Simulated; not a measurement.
# S: which structure wins at one pressure, part 2 of 4

Aim: bring S in several structures (fcc, bcc, hcp, simple hexagonal, A7, beta tin) to one pressure and rank them by enthalpy. The pressure is set by scaling the first phase. The runs shown use LAPW. Companion runs by PAW are cited.

DFT PBE; a cell built from a prototype (fcc type), not taken from measurement.

## 4. Hcp relaxed under pressure, LAPW

input.yaml

```yaml
crystal:
  lattice:
    - [2.6089921637, 0.0, 0.0]
    - [-1.3044960818, 2.259453492, 0.0]
    - [0.0, 0.0, 3.3129768855]
  atoms:
    - { symbol: S, position: [0.3333333333, 0.6666666667, 0.25] }
    - { symbol: S, position: [0.6666666667, 0.3333333333, 0.75] }
kpoints:
  mp_grid: { grid: [18, 18, 10] }
scf:
  occupations: { method: fermi_dirac, width: 0.08 }
hamiltonian:
  xc: pbe
  pseudopotentials: { kind: all_electron, lapw: { basis_error: 0.0005 } }
output:
  forces: true
  stress: true
  eigenvalues: true
relax:
  f_tol: 0.005
  max_steps: 12
  cell: { p_target: 110.0, stress_tol: 0.055 }
```

On the command line:

```
dft run input.yaml --threads 1 --pin off --max-ram 3584MiB --backend cpu --events-out ev --progress --plain --runs-dir out
```

Standard output:

```text
The last accepted step is kept in <dir> (removed where the run ends without a failure and the disk answers)
LAPW: plane waves up to 8.496 Å⁻¹, error target 5.0e-4 eV per atom; small_component_spin mean_spin; S in spheres of 1.086 Å, 14 of its electrons in bands, Dirac shells []
Engine: dft
Pseudopotentials: kind: all_electron
Pseudopotential: S, LAPW, valence charge 14, Koelling and Harmon's equation, gaussian nucleus
Functional definition: PBE
  parameter kappa = 0.804
  parameter beta = 0.06672455060314922
  exchange = pbe_x(kappa = kappa, mu = beta*pi^2/3)
  correlation = pbe_c(beta = beta)
Crystal: 2 atoms, lattice volume = 19.530 Å³
Basis set: ecut = 275.0108745496673 eV, 213 PW (Γ), exchange–correlation at level 2
Bands: 18, of which v1, the nominal top of the filled ones, is band 14 counted from 1 (13 counted from 0)
Symmetry: 24 space group operations
Space group: P63/mmc (ITA 194), of the structure as read, at distance tolerance 2.7e-5 Å
k-points: 222 of 3240
Non-local potential: S, projectors of the file, none
Initial density: superposition of atomic densities (chi_scale 0.1, normalization cell)
Initial wavefunctions: plane waves of lowest kinetic energy (no species holds an atomic orbital)
Functional: x = pbe(κ = 0.804, μ = 0.2195149727645171), c = pbe(β = 0.06672455060314922)
iter 1 solved again at ethr=2.29e-4 eV; its pass at ethr=1.00e-1 eV (dr2=6.41e-2 eV) is discarded
SCF iter   1: F=—  HF=-21720.519458 eV  |F-HF|=—  |Δ(HF+E_count)|=         —  Δρ=2.42e-2  dr2=6.43e-2  ethr=2.29e-4  ⟨swp⟩=3.0  Hψ=28394  notcnv=0
preconditioner: auto → none  [metal: Δε(μ)=0.008 eV  Ē_g=14.586 eV  σ=0.080 eV  W_gap=0.02  n_scr=8 (ndim 8)  ℏωp=29.1 eV  f_vac=0.000  D(μ)=0.70/eV (n_scr^D=2)  sad-step TF]
SCF iter   2: F=—  HF=-21720.519830 eV  |F-HF|=—  |Δ(HF+E_count)|=   3.72e-4  Δρ=1.58e-2  dr2=3.02e-2  ethr=2.29e-4  ⟨swp⟩=2.0  Hψ=11198  notcnv=0
iter 3 solved again at ethr=1.84e-7 eV; its pass at ethr=1.08e-4 eV (dr2=5.15e-5 eV) is discarded
SCF iter   3: F=—  HF=-21720.519387 eV  |F-HF|=—  |Δ(HF+E_count)|=   4.44e-4  Δρ=7.85e-4  dr2=5.15e-5  ethr=1.84e-7  ⟨swp⟩=3.0  Hψ=20770  notcnv=0
SCF iter   4: F=—  HF=-21720.519499 eV  |F-HF|=—  |Δ(HF+E_count)|=         —  Δρ=2.04e-4  dr2=6.09e-6  ethr=1.84e-7  ⟨swp⟩=3.0  Hψ=12107  notcnv=0
the basis was enlarged: its passes take 120.0 KiB over the memory plan, 1 of 1 planned eigensolver slots
SCF iter   5: F=-21720.519498 eV  HF=-21720.519498 eV  |F-HF|=2.41e-9  |Δ(HF+E_count)|=   1.87e-7  Δρ=1.96e-5  dr2=4.04e-8  ethr=2.17e-8  ⟨swp⟩=2.0  Hψ=11177  notcnv=0
SCF 1 converged in 5 iterations: F = -21720.519498 eV  dr2 = 4.04e-8
relax step   1: F+E_penalty+E_count = -21720.51949836 eV  Δ(F+E_penalty+E_count) = +0.000e0 eV  max|allowed force component| = 3.990e-17 eV/Å  Δτ_max = 0.0000 Å  P = +110.268 GPa  Ω = 19.530 Å³  (5 SCF iters, accepted)
Crystal: 2 atoms, lattice volume = 19.540 Å³
Basis set: ecut = 274.91842505268676 eV, 213 PW (Γ), exchange–correlation at level 2
Initial density: handed on by an earlier stage of this run
Initial wavefunctions: those handed on with the density
iter 1 solved again at ethr=3.73e-10 eV; its pass at ethr=1.00e-1 eV (dr2=1.05e-7 eV) is discarded
SCF iter   1: F=—  HF=-21720.526272 eV  |F-HF|=—  |Δ(HF+E_count)|=         —  Δρ=1.89e-5  dr2=2.38e-8  ethr=3.73e-10  ⟨swp⟩=5.3  Hψ=23910  notcnv=0
preconditioner: auto → none  [metal: Δε(μ)=0.024 eV  Ē_g=14.582 eV  σ=0.080 eV  W_gap=0.07  n_scr=8 (ndim 8)  ℏωp=29.1 eV  f_vac=0.000  D(μ)=0.68/eV (n_scr^D=2)]
SCF iter   2: F=-21720.526273 eV  HF=-21720.526273 eV  |F-HF|=4.13e-9  |Δ(HF+E_count)|=   9.91e-7  Δρ=9.89e-6  dr2=7.01e-9  ethr=8.51e-11  ⟨swp⟩=2.0  Hψ=11181  notcnv=0
SCF 2 converged in 2 iterations: F = -21720.526273 eV  dr2 = 7.01e-9
relax step   2: F+E_penalty+E_count = -21720.52627251 eV  Δ(F+E_penalty+E_count) = -6.774e-3 eV  max|allowed force component| = 1.850e-17 eV/Å  Δτ_max = 0.0000 Å  P = +110.063 GPa  Ω = 19.540 Å³  (2 SCF iters, accepted)
Crystal: 2 atoms, lattice volume = 19.542 Å³
Basis set: ecut = 274.89219047131627 eV, 213 PW (Γ), exchange–correlation at level 2
iter 1 solved again at ethr=2.97e-11 eV; its pass at ethr=1.00e-1 eV (dr2=8.31e-9 eV) is discarded
SCF iter   1: F=—  HF=-21720.528193 eV  |F-HF|=—  |Δ(HF+E_count)|=         —  Δρ=9.25e-6  dr2=5.10e-9  ethr=2.97e-11  ⟨swp⟩=5.0  Hψ=21396  notcnv=0
preconditioner: auto → none  [metal: Δε(μ)=0.023 eV  Ē_g=14.581 eV  σ=0.080 eV  W_gap=0.07  n_scr=8 (ndim 8)  ℏωp=29.1 eV  f_vac=0.000  D(μ)=0.69/eV (n_scr^D=2)]
SCF iter   2: F=-21720.528194 eV  HF=-21720.528194 eV  |F-HF|=3.91e-9  |Δ(HF+E_count)|=   9.17e-7  Δρ=4.58e-6  dr2=1.24e-9  ethr=1.82e-11  ⟨swp⟩=2.0  Hψ=11181  notcnv=0
SCF 3 converged in 2 iterations: F = -21720.528194 eV  dr2 = 1.24e-9
relax step   3: F+E_penalty+E_count = -21720.52819354 eV  Δ(F+E_penalty+E_count) = -1.921e-3 eV  max|allowed force component| = 2.313e-17 eV/Å  Δτ_max = 0.0000 Å  P = +110.002 GPa  Ω = 19.542 Å³  (2 SCF iters, accepted)
iter 1 solved again at ethr=2.44e-11 eV; its pass at ethr=1.00e-1 eV (dr2=6.82e-9 eV) is discarded
SCF iter   1: F=—  HF=-21720.528192 eV  |F-HF|=—  |Δ(HF+E_count)|=         —  Δρ=4.56e-6  dr2=1.23e-9  ethr=2.44e-11  ⟨swp⟩=7.6  Hψ=30179  notcnv=0  reapply=114
SCF iter   2: F=-21720.528193 eV  HF=-21720.528193 eV  |F-HF|=2.02e-9  |Δ(HF+E_count)|=   9.20e-7  Δρ=2.31e-6  dr2=3.27e-10  ethr=4.39e-12  ⟨swp⟩=2.5  Hψ=11345  notcnv=0
SCF 4 converged in 2 iterations: F = -21720.528193 eV  dr2 = 3.27e-10
relax step   4: F+E_penalty+E_count = -21720.52819298 eV  Δ(F+E_penalty+E_count) = +5.658e-7 eV  max|allowed force component| = 1.156e-18 eV/Å  Δτ_max = 0.0000 Å  P = +110.002 GPa  Ω = 19.542 Å³  stress off target by 6.80e-3 GPa  SCF on the basis re-selected at this cell (its energy is not comparable with the rows above)  (2 SCF iters)
basis re-selected at this cell: Δ(F+E_penalty+E_count) = +5.658e-7 eV, ΔP = -0.000 GPa vs the last step (what re-selecting the basis moved, after the strain that the cell walked since its last selection, with what the two solves' SCF thresholds leave and, on support functions, any second-order correction that the steps lacked; it is no measure of the basis error at this ecutwfc). This SCF's stress stands 6.80e-3 GPa from its target on what of the cell is left free (relax.cell.stress_tol is 5.50e-2 GPa) and its largest allowed force component is 1.16e-18 eV/Å (relax.f_tol is 5.00e-3 eV/Å): within both
SCF converged after 2 iterations
Free energy (F): -21720.528193 eV
Harris-Foulkes:  -21720.528193 eV  (|F-HF|=2.02e-9)
Internal energy: -21720.513718 eV  (E = F + TS)
E sigma→0 (E₀):  -21720.520955 eV
Entropy (-TS):   -0.014475 eV (-7.238 meV/atom)
Fermi energy:    20.745039 eV
--- Per-component energies (eV) ---
  E_band       = -2195.182287
  E_kinetic    = 21853.627844
  E_xc         = -1404.813301
  E_electrostatic = -42169.328261  (all electrons and nuclei)
  E_smearing   = -0.014475  (= −TS)
  E_closure    = 0.000000  (closes the sum)
  E_atoms      = -21717.164882  (free atoms, spherical and without spin; not in F)
  Σ components = -21720.528193   (vs F -21720.528193, Δ=0.00e0)
  Basis errors (estimates in eV, not in F): energy 3.4e-4 per atom: plane waves 3.2e-4 (1.7e-4 summed), levels above the bands 6.0e-43, relativity 5.6e-9, radial functions 1.7e-5, core shells 1.2e-11; eigenvalues (radial functions only) 4.9e-7; not estimated: angular momenta, meshes, grids; target (lapw.basis_error) 5.0e-4; muffin-tin radii S 1.086 Å
--- Forces (eV/Å), atoms counted from 1 ---
  atom   1  S      0.00000000     0.00000000     0.00000000
  atom   2  S      0.00000000    -0.00000000     0.00000000
  max |Σ_I F_I| component: 1.85e-17 eV/Å
--- Stress (GPa, compression-positive) ---
      109.999465      -0.000000       0.000000
        0.000000     109.999465       0.000000
        0.000000       0.000000     110.006798
  P = ⅓ Tr σ = 110.0019 GPa (1100.019 kbar)
--- Band table (eV; the first three rows and the last of 222) ---
  k-point 0: bands = ["-187.1547", "-187.1530", "-131.9907", "-131.9840", "-131.9182", "-131.9182", "-131.9159", "-131.9159", "-2.8348", "9.1889", "10.0661", "19.6979", "19.6979", "23.5837", "23.5837", "26.1066", "29.5683", "32.2132"]
  k-point 1: bands = ["-187.1547", "-187.1531", "-131.9906", "-131.9842", "-131.9181", "-131.9181", "-131.9160", "-131.9160", "-2.7068", "7.2845", "12.1651", "19.8002", "19.8002", "23.5976", "23.5976", "26.2368", "29.2568", "30.6148"]
  k-point 2: bands = ["-187.1546", "-187.1532", "-131.9901", "-131.9846", "-131.9180", "-131.9180", "-131.9162", "-131.9162", "-2.3232", "5.2144", "14.8076", "20.1042", "20.1042", "23.5794", "23.5794", "26.6314", "28.3946", "29.1694"]
  k-point 221: bands = ["-187.1538", "-187.1538", "-131.9874", "-131.9874", "-131.9175", "-131.9175", "-131.9174", "-131.9174", "7.0748", "7.0748", "9.1714", "9.1714", "12.1544", "12.1544", "27.5048", "27.5048", "33.7165", "33.7165"]
--- Relaxed structure (3 steps of the walk, 3 accepted, 1 SCFs on fresh bases) ---
  F+E_penalty+E_count = -21720.52819298 eV   max|allowed force component| = 1.156e-18 eV/Å   (the final SCF, on the basis selected at the relaxed cell)
  cell:  # Å, volume = 19.5423 Å³
    - [2.6097312274185707, -2.887565126538094e-11, 0.0]
    - [-1.3048656136842782, 2.2600935400084636, 0.0]
    - [0.0, 0.0, 3.3132452836662507]
  atoms:
    - { symbol: S, position: [0.3333333333333333, 0.6666666666666665, 0.24999999999999997] }
    - { symbol: S, position: [0.6666666666666666, 0.3333333333333333, 0.75] }
```

It took 46 s on 1 thread of Arm Neoverse V1, shared host; peak memory 0.43 GiB.

Relaxation path:

| step | energy from step 1 (eV/cell) | largest force component (eV/Å) | pressure (GPa) | volume (Å³) |
| --- | --- | --- | --- | --- |
| 1 | 0.0000 | 0.0000 | 110.27 | 19.53 |
| 2 | -0.0068 | 0.0000 | 110.06 | 19.54 |
| 3 | -0.0087 | 0.0000 | 110.00 | 19.54 |
| 4 | -0.0087 | 0.0000 | 110.00 | 19.54 |

Step 1 is the start. Step 4 repeats the geometry before on a plane-wave basis chosen anew for that cell, so the energy can jump there without any move; the table keeps such jumps.

| input's cell | before | after | change |
| --- | --- | --- | --- |
| a (Å) | 2.609 | 2.610 | +0.0 % |
| b (Å) | 2.609 | 2.610 | +0.0 % |
| c (Å) | 3.313 | 3.313 | +0.0 % |
| volume (Å³/atom) | 9.76 | 9.77 | +0.1 % |

Read from it: pressure 110.00 GPa; no gap.

## 5. Simple hexagonal relaxed under pressure, LAPW

input.yaml

```yaml
crystal:
  lattice:
    - [2.3394091069, 0.0, 0.0]
    - [-1.1697045535, 2.0259877164, 0.0]
    - [0.0, 0.0, 2.1036552903]
  atoms:
    - { symbol: S, position: [0.0, 0.0, 0.0] }
kpoints:
  mp_grid: { grid: [19, 19, 17] }
scf:
  occupations: { method: fermi_dirac, width: 0.08 }
hamiltonian:
  xc: pbe
  pseudopotentials: { kind: all_electron, lapw: { basis_error: 0.0005 } }
output:
  forces: true
  stress: true
  eigenvalues: true
relax:
  f_tol: 0.005
  max_steps: 12
  cell: { p_target: 110.0, stress_tol: 0.055 }
```

On the command line:

```
dft run input.yaml --threads 1 --pin off --max-ram 3584MiB --backend cpu --events-out ev --progress --plain --runs-dir out
```

Standard output:

```text
The last accepted step is kept in <dir> (removed where the run ends without a failure and the disk answers)
LAPW: plane waves up to 9.215 Å⁻¹, error target 5.0e-4 eV per atom; small_component_spin mean_spin; S in spheres of 1.020 Å, 14 of its electrons in bands, Dirac shells []
Engine: dft
Pseudopotentials: kind: all_electron
Pseudopotential: S, LAPW, valence charge 14, Koelling and Harmon's equation, gaussian nucleus
Functional definition: PBE
  parameter kappa = 0.804
  parameter beta = 0.06672455060314922
  exchange = pbe_x(kappa = kappa, mu = beta*pi^2/3)
  correlation = pbe_c(beta = beta)
Crystal: 1 atoms, lattice volume = 9.971 Å³
Basis set: ecut = 323.5538089940535 eV, 133 PW (Γ), exchange–correlation at level 2
Bands: 11, of which v1, the nominal top of the filled ones, is band 7 counted from 1 (6 counted from 0)
Symmetry: 24 space group operations
Space group: P6/mmm (ITA 191), of the structure as read, at distance tolerance 2.2e-5 Å
k-points: 360 of 6137
Non-local potential: S, projectors of the file, none
Initial density: superposition of atomic densities (chi_scale 0.1, normalization cell)
Initial wavefunctions: plane waves of lowest kinetic energy (no species holds an atomic orbital)
Functional: x = pbe(κ = 0.804, μ = 0.2195149727645171), c = pbe(β = 0.06672455060314922)
iter 1 solved again at ethr=4.64e-4 eV; its pass at ethr=1.00e-1 eV (dr2=6.50e-2 eV) is discarded
SCF iter   1: F=—  HF=-10860.172436 eV  |F-HF|=—  |Δ(HF+E_count)|=         —  Δρ=3.15e-2  dr2=6.52e-2  ethr=4.64e-4  ⟨swp⟩=2.4  Hψ=28124  notcnv=0
preconditioner: auto → none  [metal: Δε(μ)=0.016 eV  Ē_g=18.969 eV  σ=0.080 eV  W_gap=0.05  n_scr=0 (ndim 8)  ℏωp=28.8 eV  f_vac=0.000  D(μ)=0.40/eV (n_scr^D=0)]
SCF iter   2: F=—  HF=-10860.163294 eV  |F-HF|=—  |Δ(HF+E_count)|=   9.14e-3  Δρ=1.45e-2  dr2=1.29e-2  ethr=4.64e-4  ⟨swp⟩=2.0  Hψ=11075  notcnv=0
iter 3 solved again at ethr=2.42e-7 eV; its pass at ethr=9.20e-5 eV (dr2=3.39e-5 eV) is discarded
SCF iter   3: F=—  HF=-10860.161999 eV  |F-HF|=—  |Δ(HF+E_count)|=   1.29e-3  Δρ=7.97e-4  dr2=3.35e-5  ethr=2.42e-7  ⟨swp⟩=2.1  Hψ=18486  notcnv=0
SCF iter   4: F=—  HF=-10860.162003 eV  |F-HF|=—  |Δ(HF+E_count)|=   3.95e-6  Δρ=7.34e-5  dr2=1.37e-7  ethr=2.40e-7  ⟨swp⟩=2.0  Hψ=10341  notcnv=0
SCF iter   5: F=-10860.162003 eV  HF=-10860.162003 eV  |F-HF|=1.31e-8  |Δ(HF+E_count)|=   2.58e-7  Δρ=1.49e-5  dr2=6.29e-9  ethr=9.79e-10  ⟨swp⟩=3.0  Hψ=11439  notcnv=0
SCF 1 converged in 5 iterations: F = -10860.162003 eV  dr2 = 6.29e-9
relax step   1: F+E_penalty+E_count = -10860.16200344 eV  Δ(F+E_penalty+E_count) = +0.000e0 eV  max|allowed force component| = 0.000e0 eV/Å  Δτ_max = 0.0000 Å  P = +110.227 GPa  Ω = 9.971 Å³  (5 SCF iters, accepted)
Crystal: 1 atoms, lattice volume = 9.975 Å³
Basis set: ecut = 323.4620149669368 eV, 133 PW (Γ), exchange–correlation at level 2
Initial density: handed on by an earlier stage of this run
Initial wavefunctions: those handed on with the density
iter 1 solved again at ethr=4.75e-10 eV; its pass at ethr=1.00e-1 eV (dr2=6.65e-8 eV) is discarded
SCF iter   1: F=—  HF=-10860.164922 eV  |F-HF|=—  |Δ(HF+E_count)|=         —  Δρ=2.27e-5  dr2=2.78e-8  ethr=4.75e-10  ⟨swp⟩=5.0  Hψ=22065  notcnv=0
preconditioner: auto → none  [metal: Δε(μ)=0.010 eV  Ē_g=18.961 eV  σ=0.080 eV  W_gap=0.03  n_scr=0 (ndim 8)  ℏωp=28.8 eV  f_vac=0.000  D(μ)=0.42/eV (n_scr^D=0)]
SCF iter   2: F=-10860.164922 eV  HF=-10860.164922 eV  |F-HF|=1.44e-9  |Δ(HF+E_count)|=   1.88e-8  Δρ=9.47e-6  dr2=3.54e-9  ethr=1.99e-10  ⟨swp⟩=2.0  Hψ=10346  notcnv=0
SCF 2 converged in 2 iterations: F = -10860.164922 eV  dr2 = 3.54e-9
relax step   2: F+E_penalty+E_count = -10860.16492189 eV  Δ(F+E_penalty+E_count) = -2.918e-3 eV  max|allowed force component| = 0.000e0 eV/Å  Δτ_max = 0.0000 Å  P = +110.091 GPa  Ω = 9.975 Å³  (2 SCF iters, accepted)
Crystal: 1 atoms, lattice volume = 9.978 Å³
Basis set: ecut = 323.3954821060081 eV, 133 PW (Γ), exchange–correlation at level 2
iter 1 solved again at ethr=7.00e-10 eV; its pass at ethr=1.00e-1 eV (dr2=9.80e-8 eV) is discarded
SCF iter   1: F=—  HF=-10860.167037 eV  |F-HF|=—  |Δ(HF+E_count)|=         —  Δρ=1.75e-5  dr2=1.95e-8  ethr=7.00e-10  ⟨swp⟩=4.8  Hψ=23594  notcnv=0
preconditioner: auto → none  [metal: Δε(μ)=0.014 eV  Ē_g=18.958 eV  σ=0.080 eV  W_gap=0.05  n_scr=0 (ndim 8)  ℏωp=28.8 eV  f_vac=0.000  D(μ)=0.42/eV (n_scr^D=0)]
SCF iter   2: F=-10860.167037 eV  HF=-10860.167037 eV  |F-HF|=7.19e-10  |Δ(HF+E_count)|=   2.26e-8  Δρ=6.54e-6  dr2=2.22e-9  ethr=1.40e-10  ⟨swp⟩=2.0  Hψ=10345  notcnv=0
SCF 3 converged in 2 iterations: F = -10860.167037 eV  dr2 = 2.22e-9
relax step   3: F+E_penalty+E_count = -10860.16703656 eV  Δ(F+E_penalty+E_count) = -2.115e-3 eV  max|allowed force component| = 0.000e0 eV/Å  Δτ_max = 0.0000 Å  P = +109.997 GPa  Ω = 9.978 Å³  (2 SCF iters, accepted)
iter 1 solved again at ethr=1.58e-11 eV; its pass at ethr=1.00e-1 eV (dr2=2.21e-9 eV) is discarded
SCF iter   1: F=—  HF=-10860.167036 eV  |F-HF|=—  |Δ(HF+E_count)|=         —  Δρ=6.52e-6  dr2=2.21e-9  ethr=1.58e-11  ⟨swp⟩=3.0  Hψ=20862  notcnv=0  reapply=3
preconditioner: auto → none  [metal: Δε(μ)=0.014 eV  Ē_g=18.958 eV  σ=0.080 eV  W_gap=0.04  n_scr=0 (ndim 8)  ℏωp=28.8 eV  f_vac=0.000  D(μ)=0.42/eV (n_scr^D=0)]
SCF iter   2: F=-10860.167036 eV  HF=-10860.167036 eV  |F-HF|=3.46e-11  |Δ(HF+E_count)|=   1.20e-8  Δρ=2.85e-6  dr2=3.47e-10  ethr=1.58e-11  ⟨swp⟩=2.0  Hψ=10345  notcnv=0
SCF 4 converged in 2 iterations: F = -10860.167036 eV  dr2 = 3.47e-10
relax step   4: F+E_penalty+E_count = -10860.16703636 eV  Δ(F+E_penalty+E_count) = +2.086e-7 eV  max|allowed force component| = 0.000e0 eV/Å  Δτ_max = 0.0000 Å  P = +109.997 GPa  Ω = 9.978 Å³  stress off target by 3.53e-2 GPa  SCF on the basis re-selected at this cell (its energy is not comparable with the rows above)  (2 SCF iters)
basis re-selected at this cell: Δ(F+E_penalty+E_count) = +2.086e-7 eV, ΔP = -0.000 GPa vs the last step (what re-selecting the basis moved, after the strain that the cell walked since its last selection, with what the two solves' SCF thresholds leave and, on support functions, any second-order correction that the steps lacked; it is no measure of the basis error at this ecutwfc). This SCF's stress stands 3.53e-2 GPa from its target on what of the cell is left free (relax.cell.stress_tol is 5.50e-2 GPa) and its largest allowed force component is 0.00e0 eV/Å (relax.f_tol is 5.00e-3 eV/Å): within both
SCF converged after 2 iterations
Free energy (F): -10860.167036 eV
Harris-Foulkes:  -10860.167036 eV  (|F-HF|=3.46e-11)
Internal energy: -10860.158348 eV  (E = F + TS)
E sigma→0 (E₀):  -10860.162692 eV
Entropy (-TS):   -0.008689 eV (-8.689 meV/atom)
Fermi energy:    20.466580 eV
--- Per-component energies (eV) ---
  E_band       = -1103.770186
  E_kinetic    = 10927.163169
  E_xc         = -702.380026
  E_electrostatic = -21084.941491  (all electrons and nuclei)
  E_smearing   = -0.008689  (= −TS)
  E_closure    = 0.000000  (closes the sum)
  E_atoms      = -10858.582441  (free atoms, spherical and without spin; not in F)
  Σ components = -10860.167036   (vs F -10860.167036, Δ=0.00e0)
  Basis errors (estimates in eV, not in F): energy 2.9e-4 per atom: plane waves 2.8e-4 (1.5e-4 summed), levels above the bands 1.7e-82, relativity 1.1e-8, radial functions 1.5e-5, core shells 3.8e-12; eigenvalues (radial functions only) 1.4e-6; not estimated: angular momenta, meshes, grids; target (lapw.basis_error) 5.0e-4; muffin-tin radii S 1.021 Å
--- Forces (eV/Å), atoms counted from 1 ---
  atom   1  S      0.00000000    -0.00000000     0.00000000
  max |Σ_I F_I| component: 4.11e-32 eV/Å
--- Stress (GPa, compression-positive) ---
      110.013619       0.000000       0.000000
        0.000000     110.013619       0.000000
        0.000000       0.000000     109.964740
  P = ⅓ Tr σ = 109.9973 GPa (1099.973 kbar)
--- Band table (eV; the first three rows and the last of 360) ---
  k-point 0: bands = ["-187.5902", "-132.4024", "-132.3609", "-132.3609", "-3.0932", "24.6882", "24.6882", "25.4024", "26.0046", "31.2990", "31.2990"]
  k-point 1: bands = ["-187.5901", "-132.4028", "-132.3609", "-132.3609", "-2.9856", "22.9515", "24.7694", "24.7694", "28.3133", "31.3835", "31.3835"]
  k-point 2: bands = ["-187.5900", "-132.4038", "-132.3608", "-132.3608", "-2.6634", "20.1978", "25.0114", "25.0114", "30.6213", "31.6330", "31.6330"]
  k-point 359: bands = ["-187.5880", "-132.4127", "-132.3627", "-132.3623", "11.6172", "13.2141", "14.4610", "15.0201", "21.7049", "22.8004", "40.7717"]
--- Relaxed structure (3 steps of the walk, 3 accepted, 1 SCFs on fresh bases) ---
  F+E_penalty+E_count = -10860.16703636 eV   max|allowed force component| = 0.000e0 eV/Å   (the final SCF, on the basis selected at the relaxed cell)
  cell:  # Å, volume = 9.9778 Å³
    - [2.340102441416645, 2.8876063603320904e-11, 0.0]
    - [-1.17005122073333, 2.026588161710363, 0.0]
    - [0.0, 0.0, 2.1039530413840546]
  atoms:
    - { symbol: S, position: [0.0, 0.0, 0.0] }
```

Run time: 28 s. Hardware: 1 thread of Arm Neoverse V1, shared host; peak memory 0.34 GiB.

Step by step:

| step | energy from step 1 (eV/cell) | largest force component (eV/Å) | pressure (GPa) | volume (Å³) |
| --- | --- | --- | --- | --- |
| 1 | 0.0000 | 0.0000 | 110.23 | 9.97 |
| 2 | -0.0029 | 0.0000 | 110.09 | 9.97 |
| 3 | -0.0050 | 0.0000 | 110.00 | 9.98 |
| 4 | -0.0050 | 0.0000 | 110.00 | 9.98 |

Step 1 is the start. Step 4 repeats the geometry before on a plane-wave basis chosen anew for that cell, so the energy can jump there without any move; the table keeps such jumps.

| input's cell | before | after | change |
| --- | --- | --- | --- |
| a (Å) | 2.339 | 2.340 | +0.0 % |
| b (Å) | 2.339 | 2.340 | +0.0 % |
| c (Å) | 2.104 | 2.104 | +0.0 % |
| volume (Å³/atom) | 9.97 | 9.98 | +0.1 % |

This run gives: pressure 110.00 GPa; no gap.

(Continued in part 3 of 4.)
